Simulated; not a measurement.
# Li2O: the cost of one run

Method: DFT PBE, scalar-relativistic, plane waves, PAW.

## (1) The structure to begin with

It takes space group Fd-3m (No. 227, cubic). Conventional cell: a = 6.362 Å, b = 6.362 Å, c = 6.362 Å, α = 90.00°, β = 90.00°, γ = 90.00°. Li (site symmetry -3m) has 6 Li at 2.25 Å and 6 O at 2.64 Å as nearest neighbours. O (site symmetry -43m) is surrounded by 12 Li at 2.64 Å.

Coordinates:

```cif
data_structure
_symmetry_space_group_name_H-M 'Fd-3m:1'
_symmetry_Int_Tables_number 227
_cell_length_a 6.3618
_cell_length_b 6.3618
_cell_length_c 6.3618
_cell_angle_alpha 90.000
_cell_angle_beta 90.000
_cell_angle_gamma 90.000
_cell_volume 257.47
loop_
_atom_site_label
_atom_site_type_symbol
_atom_site_symmetry_multiplicity
_atom_site_Wyckoff_symbol
_atom_site_fract_x
_atom_site_fract_y
_atom_site_fract_z
_atom_site_occupancy
Li1 Li 16 c 0.37500 0.12500 0.37500 1
O1 O 8 b 0.25000 0.75000 0.25000 1
```

The cell is invented: species swapped into a database cell of HoFe2 (Fd-3m, No. 227), with O on the Ho sites and Li on the Fe sites. Lengths come from tabulated atomic sizes and are only a guess.

## (2) A first look at the guess

Contents of input.yaml:

```yaml
crystal:
  lattice:
    - [0.0, 3.18088525, 3.18088525]
    - [3.18088525, 0.0, 3.18088525]
    - [3.18088525, 3.18088525, 0.0]
  atoms:
    - { symbol: Li, position: [0.625, 0.125, 0.625] }
    - { symbol: Li, position: [0.625, 0.625, 0.125] }
    - { symbol: Li, position: [0.125, 0.625, 0.625] }
    - { symbol: Li, position: [0.625, 0.625, 0.625] }
    - { symbol: O, position: [0.25, 0.25, 0.25] }
    - { symbol: O, position: [0.0, 0.0, 0.0] }
basis:
  ecutwfc: 420
kpoints:
  mp_grid: { grid: [6, 6, 6] }
hamiltonian:
  xc: pbe
scf:
  occupations: { method: gaussian, width: 0.1 }
  lower_state_search: "off"
output:
  forces: true
  stress: true
  eigenvalues: true
```

The run is started by

```bash
> dft run input.yaml --threads 1 --pin off --max-ram 2048MiB --backend cpu --events-out ev --progress --plain --runs-dir out
```

**Question.** How long does this run take on 1 thread of Arm Neoverse N1, shared host, and how much memory does it need?

About 2.4 s, with a peak of 0.32 GiB.
